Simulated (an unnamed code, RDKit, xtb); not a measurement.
**C3H5F3O2Si: which of the isomers drawn lies lowest?**

Which of a sample of isomers of C3H5F3O2Si is the most stable in the gas at 298.15 K, and what are its properties? The sample is small against all isomers, and the most stable one of this formula need not be in it.

The funnel: GFN2-xTB relaxations, single points with a density functional, relaxations at r2SCAN-D4/def2-SVP, harmonic vibrations (at GFN2-xTB), and a last energy at a higher level. All values are calculated.

## 1. Candidates

Isomers were taken from a list of plausible structures; this is a sample, not all of them. That gives 8 candidates.

```
label                  SMILES     spin
 c102   F/C=C(/O[SiH3])OC(F)F  singlet
 c111   O=C(CC(F)(F)F)O[SiH3]  singlet
 c147     O=C[SiH2]COC(F)(F)F  singlet
 c514   O=C(C[SiH2]O)C(F)(F)F  singlet
 c586   C=C(O[SiH3])OC(F)(F)F  singlet
 c618   C[SiH2]OC(=O)C(F)(F)F  singlet
 c875   O=C(CO[SiH3])C(F)(F)F  singlet
 c878  O=CCO[C@H](F)[SiH](F)F  singlet
```

Candidates are built by distance geometry, with a force field where one applies, in up to four conformers (letters a to d).

## 2. Search with GFN2-xTB

All 21 starts are relaxed the same way. One of them, c111a (taken from a list of plausible isomers, embedded by distance geometry and MMFF94), in full:

start.xyz

```xyz
14
c111a
C     -0.230668    -0.950851    -0.656828
C     -0.430540     0.469098    -0.159311
C     -0.727750     0.338290     1.280473
F     -0.879277     1.597963     1.819860
F      0.270511    -0.248206     2.031697
F     -1.858904    -0.324978     1.545844
O     -1.154189    -1.647557    -1.141254
O      1.078757    -1.359825    -0.595825
Si     1.595784    -2.786952    -1.042710
H     -1.210745     0.961010    -0.695977
H      0.507121     1.036119    -0.322629
H      1.364368    -2.968227    -2.496683
H      3.047668    -2.886621    -0.788654
H      0.951730    -3.901519    -0.268416
```

The run is started by

```console
$ xtb start.xyz --gfn 2 --opt
```

The log of the run, cut to the lines that bear on the results:

```text
* xtb version 6.7.1
[...]
          :  # basis functions                  47          :
[...]
          :  # electrons                        54          :
[...]
          :  Hamiltonian                  GFN2-xTB          :
[...]
          :  net charge                          0          :
          :  unpaired electrons                  0          :
[...]
   *** convergence criteria satisfied after 12 iterations ***
[...]
   *** GEOMETRY OPTIMIZATION CONVERGED AFTER 44 ITERATIONS ***
[...]
   *** convergence criteria satisfied after 3 iterations ***
[...]
         ::                     SUMMARY                     ::
         :::::::::::::::::::::::::::::::::::::::::::::::::::::
         :: total energy             -33.112918755250 Eh    ::
         :: gradient norm              0.000426826529 Eh/a0 ::
         :: HOMO-LUMO gap              4.851613247954 eV    ::
         ::.................................................::
         :: SCC energy               -33.300851641740 Eh    ::
         :: -> isotropic ES            0.101674902129 Eh    ::
         :: -> anisotropic ES          0.000828192741 Eh    ::
         :: -> anisotropic XC         -0.022367325549 Eh    ::
         :: -> dispersion             -0.009621984209 Eh    ::
         :: repulsion energy           0.187932886489 Eh    ::
         :: add. restraining           0.000000000000 Eh    ::
         :: total charge              -0.000000000000 e     ::
         :::::::::::::::::::::::::::::::::::::::::::::::::::::
[...]
        27        2.0000           -0.4480408             -12.1918 (HOMO)
        28                         -0.2697473              -7.3402 (LUMO)
[...]
     #   Z          covCN         q      C6AA      α(0)
     1   6          2.802     0.368    20.767     7.466
     2   6          3.804    -0.116    22.714     6.785
     3   6          3.330     0.494    17.262     6.593
     4   9          0.792    -0.204    11.272     3.966
     5   9          0.791    -0.193    11.168     3.947
     6   9          0.791    -0.201    11.243     3.961
     7   8          0.857    -0.382    21.326     6.192
     8   8          1.624    -0.361    20.123     6.055
     9  14          3.643     0.538    96.657    18.853
    10   1          0.924     0.106     1.728     2.056
    11   1          0.924     0.106     1.734     2.059
    12   1          0.920    -0.052     4.132     3.179
    13   1          0.921    -0.054     4.183     3.199
    14   1          0.920    -0.050     4.090     3.163
[...]
     #   Z sym  total        # sym  WBO       # sym  WBO       # sym  WBO
 ---------------------------------------------------------------------------
     1   6      3.934 --     7      1.775     8      1.194     2      0.947
     2   6      3.982 --    10      0.962     3      0.961     1      0.947
                            11      0.946
     3   6      3.843 --     2      0.961     5      0.959     6      0.953
                             4      0.946
     4   9      1.072 --     3      0.946
     5   9      1.085 --     3      0.959
     6   9      1.077 --     3      0.953
     7   8      2.071 --     1      1.775     8      0.162
     8   8      2.332 --     1      1.194     9      0.872     7      0.162
     9  14      3.627 --    12      0.901    14      0.901    13      0.901
                             8      0.872
    10   1      0.988 --     2      0.962
[...]
molecular dipole:
                 x           y           z       tot (Debye)
 q only:        0.731      -0.468      -0.642
   full:        0.564      -0.061      -0.557       2.021
molecular quadrupole (traceless):
[...]
          | TOTAL ENERGY              -33.112918755250 Eh   |
          | GRADIENT NORM               0.000426826529 Eh/α |
          | HOMO-LUMO GAP               4.851613247954 eV   |
           -------------------------------------------------
[...]
```

## 3. The minima found

21 of the 21 relaxations converged. 21 distinct structures remain:

```
label  start            SMILES after     spin  energy (kcal/mol)
c878c  drawn  O=CCO[C@H](F)[SiH](F)F  singlet                0.0
c878d  drawn  O=CCO[C@H](F)[SiH](F)F  singlet                0.4
c878b  drawn  O=CCO[C@H](F)[SiH](F)F  singlet                1.4
c878a  drawn  O=CCO[C@H](F)[SiH](F)F  singlet                1.5
c111a  drawn   O=C(CC(F)(F)F)O[SiH3]  singlet                6.8
c586a  drawn   C=C(O[SiH3])OC(F)(F)F  singlet               16.3
c586b  drawn   C=C(O[SiH3])OC(F)(F)F  singlet               17.1
c618b  drawn   C[SiH2]OC(=O)C(F)(F)F  singlet               23.2
c618a  drawn   C[SiH2]OC(=O)C(F)(F)F  singlet               23.3
c514a  drawn   O=C(C[SiH2]O)C(F)(F)F  singlet               29.3
c102a  drawn   F/C=C(/O[SiH3])OC(F)F  singlet               29.9
c514b  drawn   O=C(C[SiH2]O)C(F)(F)F  singlet               30.5
c514c  drawn   O=C(C[SiH2]O)C(F)(F)F  singlet               30.8
c514d  drawn   O=C(C[SiH2]O)C(F)(F)F  singlet               30.9
c102b  drawn   F/C=C(/O[SiH3])OC(F)F  singlet               31.9
c875b  drawn   O=C(CO[SiH3])C(F)(F)F  singlet               39.3
c875a  drawn   O=C(CO[SiH3])C(F)(F)F  singlet               40.3
c147a  drawn     O=C[SiH2]COC(F)(F)F  singlet               74.4
c147c  drawn     O=C[SiH2]COC(F)(F)F  singlet               75.9
c147b  drawn     O=C[SiH2]COC(F)(F)F  singlet               76.2
c147d  drawn     O=C[SiH2]COC(F)(F)F  singlet               76.8
```

## 4. Second filter: single points

A choice of the minima (the low ones first, few conformers of a pattern, up to a cap) and the lowest that fell apart get a single point at r2SCAN-D4/def2-SVP on the tight-binding geometry, and one at HF/STO-3G for comparison. The lowest singlets are also tried as triplets at the same geometry (label ending in t). The first, c878c:

input.yaml

```yaml
basis:
  gaussian:
    orbitals: def2-SVP
crystal:
  periodic: [false, false, false]
  atoms:
    - {symbol: C, position_ang: [-3.372803, -1.208312, 1.819685]}
    - {symbol: C, position_ang: [-2.264820, -2.017591, 1.180163]}
    - {symbol: C, position_ang: [-0.430933, -0.525595, 1.177798]}
    - {symbol: F, position_ang: [-1.075901, 0.479923, 1.896926]}
    - {symbol: F, position_ang: [1.999289, 0.915955, 0.784806]}
    - {symbol: F, position_ang: [1.580962, -1.008416, -0.732393]}
    - {symbol: O, position_ang: [-4.033785, -1.586672, 2.740926]}
    - {symbol: O, position_ang: [-1.353347, -1.230881, 0.433990]}
    - {symbol: Si, position_ang: [0.833589, 0.223543, -0.052913]}
    - {symbol: H, position_ang: [-3.530201, -0.226585, 1.338924]}
    - {symbol: H, position_ang: [-1.743404, -2.611658, 1.943048]}
    - {symbol: H, position_ang: [-2.725119, -2.701045, 0.458306]}
    - {symbol: H, position_ang: [0.029768, -1.157113, 1.959314]}
    - {symbol: H, position_ang: [0.298910, 1.120282, -1.040257]}
hamiltonian:
  xc: {name: r2SCAN}
  dispersion: d4
scf:
  lower_state_search: off
```

The run is started by

```console
$ dft run input.yaml --threads 4 --pin off --max-ram 7830MiB --events-out events.jsonl --progress --plain --runs-dir runs
```

The log of the run, cut to the lines that bear on the results:

```text
Warning: RAYON_NUM_THREADS=4 ignored (pool sized by the plan → 4); use --threads N
Functional definition: r2SCAN
  name "r2SCAN"
[...]
1690 factors; their error is unknown
[...]
mean field -23294.52871938 eV, -856.0581408384 hartree, gradient 1.4e-6 eV, S^2 0.000000; 0 other end points of the search recorded, 0 dependent functions left out
reference -23294.52872969 eV, -856.0581412174 hartree; 40, 40 occupied and 115, 115 virtual orbitals, 1690 factors
Total energy: -23294.61466448 eV, -856.0612992627 hartree
Checks for a lower state left out: stability, starts, cluster_reference, orbital_swaps, neighbouring_geometries, increment
```

It took 2.2 s on 4 threads of Arm Neoverse V1, shared host; peak memory 0.21 GiB.

Relative energies in kcal/mol, each column from its lowest structure that stays in one piece:

```
 label                  SMILES     spin  GFN2-xTB  HF/STO-3G  r2SCAN-D4/def2-SVP
 c878c  O=CCO[C@H](F)[SiH](F)F  singlet       0.0       19.8                 0.0
 c878d  O=CCO[C@H](F)[SiH](F)F  singlet       0.4       20.3                 1.2
 c618b   C[SiH2]OC(=O)C(F)(F)F  singlet      23.2        0.0                 9.8
 c618a   C[SiH2]OC(=O)C(F)(F)F  singlet      23.3        1.0                10.0
 c111a   O=C(CC(F)(F)F)O[SiH3]  singlet       6.8        5.2                11.9
 c514a   O=C(C[SiH2]O)C(F)(F)F  singlet      29.3       26.6                20.8
 c586a   C=C(O[SiH3])OC(F)(F)F  singlet      16.3       25.8                41.3
 c586b   C=C(O[SiH3])OC(F)(F)F  singlet      17.1       25.0                42.2
 c102a   F/C=C(/O[SiH3])OC(F)F  singlet      29.9       39.6                61.6
c878ct  O=CCO[C@H](F)[SiH](F)F  triplet         –          –                80.7
c618bt   C[SiH2]OC(=O)C(F)(F)F  triplet         –          –               125.2
```

Measured from c878c, GFN2-xTB misplaces c102a by 32 kcal/mol against r2SCAN-D4/def2-SVP, so minima dropped on its energies alone could hide the lowest isomer.

## 5. Refinement at r2SCAN-D4/def2-SVP

3 candidates are relaxed at r2SCAN-D4/def2-SVP (chosen among the lowest in one piece, one conformer a pattern). The first, c878c:

input.yaml

```yaml
crystal:
  periodic: [false, false, false]
  atoms:
    - symbol: C
      position_ang: [-3.372803, -1.208312, 1.819685]
    - symbol: C
      position_ang: [-2.264820, -2.017591, 1.180163]
    - symbol: C
      position_ang: [-0.430933, -0.525595, 1.177798]
    - symbol: F
      position_ang: [-1.075901, 0.479923, 1.896926]
    - symbol: F
      position_ang: [1.999289, 0.915955, 0.784806]
    - symbol: F
      position_ang: [1.580962, -1.008416, -0.732393]
    - symbol: O
      position_ang: [-4.033785, -1.586672, 2.740926]
    - symbol: O
      position_ang: [-1.353347, -1.230881, 0.433990]
    - symbol: Si
      position_ang: [0.833589, 0.223543, -0.052913]
    - symbol: H
      position_ang: [-3.530201, -0.226585, 1.338924]
    - symbol: H
      position_ang: [-1.743404, -2.611658, 1.943048]
    - symbol: H
      position_ang: [-2.725119, -2.701045, 0.458306]
    - symbol: H
      position_ang: [0.029768, -1.157113, 1.959314]
    - symbol: H
      position_ang: [0.298910, 1.120282, -1.040257]
basis:
  gaussian:
    orbitals: def2-SVP
total_charge: 0
hamiltonian:
  xc: r2scan
  dispersion: d4
scf:
  lower_state_search: "off"
relax:
  f_tol: 0.006
```

The run is started by

```console
$ dft run input.yaml --threads 4 --pin off --max-ram 7830MiB --events-out events.jsonl --progress --plain --runs-dir runs
```

The log of the run, cut to the lines that bear on the results:

```text
Warning: RAYON_NUM_THREADS=4 ignored (pool sized by the plan → 4); use --threads N
[...]
[... 2 set-up lines as earlier in the session ...]
[...]
1690 factors; their error is unknown
[...]
mean field -23294.52871867 eV, -856.0581408124 hartree, gradient 9.1e-6 eV, S^2 0.000000; 0 other end points of the search recorded, 0 dependent functions left out
[...]
reference -23294.52872898 eV, -856.0581411914 hartree; 40, 40 occupied and 115, 115 virtual orbitals, 1690 factors
relax step   1: F+E_penalty+E_count = -23294.61465346 eV  Δ(F+E_penalty+E_count) = +0.000e0 eV  max|allowed force component| = 8.426e-1 eV/Å  Δτ_max = 0.0000 Å  (19 SCF iters, accepted)
[...]
relax step   4: F+E_penalty+E_count = -23294.70345288 eV  Δ(F+E_penalty+E_count) = -1.800e-2 eV  max|allowed force component| = 1.691e-1 eV/Å  Δτ_max = 0.0361 Å  (20 SCF iters, accepted)
[...]
Atom 5 at     1.620713    -0.956861    -0.806330 Å, force    -0.000389     0.002451     0.002102 eV/Å
Atom 6 at    -4.025792    -1.474073     2.712942 Å, force    -0.001591     0.001388    -0.001676 eV/Å
Atom 7 at    -1.309852    -1.289061     0.432836 Å, force    -0.001738    -0.000767    -0.001900 eV/Å
Atom 8 at     0.820507     0.203951    -0.024202 Å, force    -0.001191    -0.000772    -0.000470 eV/Å
Atom 9 at    -3.497479    -0.164787     1.231928 Å, force    -0.000983    -0.000734    -0.000883 eV/Å
Atom 10 at    -1.787221    -2.606481     1.998110 Å, force    -0.001196     0.000350    -0.001477 eV/Å
Atom 11 at    -2.741487    -2.729443     0.489864 Å, force     0.000020    -0.001474    -0.000158 eV/Å
Atom 12 at     0.095056    -1.282404     1.943996 Å, force    -0.000036     0.000629    -0.000187 eV/Å
Atom 13 at     0.134401     1.089037    -0.984149 Å, force    -0.000660     0.001265     0.000417 eV/Å
Dipole moment:     0.064098    -0.201647    -0.307472 e Å
Checks for a lower state left out: stability, starts, cluster_reference, orbital_swaps, neighbouring_geometries, increment
```

It took 31 s on 4 threads of Arm Neoverse V1, shared host; peak memory 0.22 GiB.

Energy change by step (eV): 0.0000, -0.0708, -0.0656, -0.0888, -0.0946, -0.0950, -0.0955, -0.0971, -0.0973, -0.0973, -0.0973, -0.0974.

After the run. Bond lengths: C1–C2 1.520 Å, C3–F4 1.405 Å, C1–O7 1.203 Å, C2–O8 1.419 Å, C3–O8 1.377 Å, C3–Si9 1.894 Å, F5–Si9 1.612 Å, F6–Si9 1.612 Å, C1–H10 1.123 Å, C2–H11 1.107 Å, C2–H12 1.104 Å, C3–H13 1.111 Å, Si9–H14 1.475 Å. Some angles: C1–C2–O8 112.8°, C2–C1–O7 122.6°, F4–C3–O8 110.2°, F4–C3–Si9 107.5°, O8–C3–Si9 106.7°, C2–O8–C3 114.4°, C3–Si9–F5 107.9°, C3–Si9–F6 108.3°, F5–Si9–F6 107.6°, C1–C2–H11 109.5°.

## 6. The relaxed candidates

```
label     spin  r2SCAN-D4/def2-SVP (kcal/mol)  r2SCAN-D4/def2-SVP, relaxed (kcal/mol)  time
c878c  singlet                            0.0                                     0.0  31 s
c618b  singlet                            9.8                                     9.2  20 s
c111a  singlet                           11.9                                    10.4  24 s
```

c878c: Bond lengths: C1–C2 1.520 Å, C3–F4 1.405 Å, C1–O7 1.203 Å, C2–O8 1.419 Å, C3–O8 1.377 Å, C3–Si9 1.894 Å, F5–Si9 1.612 Å, F6–Si9 1.612 Å, C1–H10 1.123 Å, C2–H11 1.107 Å, C2–H12 1.104 Å, C3–H13 1.111 Å, Si9–H14 1.475 Å. Some angles: C1–C2–O8 112.8°, C2–C1–O7 122.6°, F4–C3–O8 110.2°, F4–C3–Si9 107.5°, O8–C3–Si9 106.7°, C2–O8–C3 114.4°, C3–Si9–F5 107.9°, C3–Si9–F6 108.3°, F5–Si9–F6 107.6°, C1–C2–H11 109.5°.

c618b: Bond lengths: C2–C3 1.540 Å, C3–F4 1.339 Å, C3–F5 1.339 Å, C3–F6 1.328 Å, C2–O7 1.326 Å, C2–O8 1.203 Å, C1–Si9 1.856 Å, O7–Si9 1.738 Å, C1–H10 1.101 Å, C1–H11 1.101 Å, C1–H12 1.102 Å, Si9–H13 1.487 Å, Si9–H14 1.487 Å. Some angles: C2–C3–F4 110.1°, C2–C3–F5 110.2°, C2–C3–F6 110.8°, F4–C3–F5 108.3°, F4–C3–F6 108.7°, F5–C3–F6 108.7°, C3–C2–O7 110.4°, C3–C2–O8 123.4°, O7–C2–O8 126.2°, C2–O7–Si9 119.8°.

c111a: Bond lengths: C1–C2 1.513 Å, C2–C3 1.513 Å, C3–F4 1.345 Å, C3–F5 1.337 Å, C3–F6 1.345 Å, C1–O7 1.208 Å, C1–O8 1.339 Å, O8–Si9 1.727 Å, C2–H10 1.098 Å, C2–H11 1.102 Å, Si9–H12 1.485 Å, Si9–H13 1.484 Å, Si9–H14 1.485 Å. Some angles: C1–C2–C3 114.7°, C2–C1–O7 123.8°, C2–C1–O8 113.2°, O7–C1–O8 123.0°, C2–C3–F4 110.0°, C2–C3–F5 112.8°, C2–C3–F6 111.1°, F4–C3–F5 107.4°, F4–C3–F6 107.5°, F5–C3–F6 107.8°.

## 7. Vibrations and thermal terms

The lowest few in one piece go on as finalists. In this search the thermal terms come from GFN2-xTB at its own nearest minimum. The first, c878c:

start.xyz

```xyz
14
c878c
C     -3.353629    -1.137943     1.773463
C     -2.263133    -2.021074     1.188044
C     -0.378172    -0.616139     1.191065
F     -0.998622     0.406386     1.929237
F      1.896915     1.044729     0.831518
F      1.620713    -0.956861    -0.806330
O     -4.025792    -1.474073     2.712942
O     -1.309852    -1.289061     0.432836
Si     0.820507     0.203951    -0.024202
H     -3.497479    -0.164787     1.231928
H     -1.787221    -2.606481     1.998110
H     -2.741487    -2.729443     0.489864
H      0.095056    -1.282404     1.943996
H      0.134401     1.089037    -0.984149
```

The run is started by

```console
$ xtb start.xyz --gfn 2 --ohess tight
```

The log of the run, cut to the lines that bear on the results:

```text
* xtb version 6.7.1
[...]
          :  # basis functions                  47          :
[...]
          :  # electrons                        54          :
[...]
          :  Hamiltonian                  GFN2-xTB          :
[...]
          :  net charge                          0          :
          :  unpaired electrons                  0          :
[...]
   *** convergence criteria satisfied after 13 iterations ***
[...]
   *** GEOMETRY OPTIMIZATION CONVERGED AFTER 14 ITERATIONS ***
[...]
   *** convergence criteria satisfied after 3 iterations ***
[...]
         ::                     SUMMARY                     ::
         :::::::::::::::::::::::::::::::::::::::::::::::::::::
         :: total energy             -33.123686520880 Eh    ::
         :: gradient norm              0.000156123761 Eh/a0 ::
         :: HOMO-LUMO gap              3.720124506095 eV    ::
         ::.................................................::
         :: SCC energy               -33.312472146399 Eh    ::
         :: -> isotropic ES            0.089284830910 Eh    ::
         :: -> anisotropic ES         -0.001205996764 Eh    ::
         :: -> anisotropic XC         -0.007282730592 Eh    ::
         :: -> dispersion             -0.009126454920 Eh    ::
         :: repulsion energy           0.188785625519 Eh    ::
         :: add. restraining           0.000000000000 Eh    ::
         :: total charge              -0.000000000000 e     ::
         :::::::::::::::::::::::::::::::::::::::::::::::::::::
[...]
        27        2.0000           -0.4199641             -11.4278 (HOMO)
        28                         -0.2832520              -7.7077 (LUMO)
[...]
molecular dipole:
                 x           y           z       tot (Debye)
 q only:        0.437      -0.040      -1.074
   full:        0.259      -0.175      -0.944       2.528
molecular quadrupole (traceless):
[...]
          | TOTAL ENERGY              -33.123686520880 Eh   |
          | TOTAL ENTHALPY            -33.029676730159 Eh   |
          | TOTAL FREE ENERGY         -33.078939327007 Eh   |
          | GRADIENT NORM               0.000156098846 Eh/α |
[...]
```

## 8. Thermal terms of the finalists

As xtb prints them, at 298.15 K, with its own treatment of low modes:

```
label                  SMILES     spin  lowest mode (cm⁻¹)  zero-point (kcal/mol)  G − E (kcal/mol)
c878c  O=CCO[C@H](F)[SiH](F)F  singlet                  25                   51.5              28.1
c618b   C[SiH2]OC(=O)C(F)(F)F  singlet                  21                   49.9              26.3
c111a   O=C(CC(F)(F)F)O[SiH3]  singlet                  21                   49.0              25.8
```

(Part 1 of 2 ends here.)
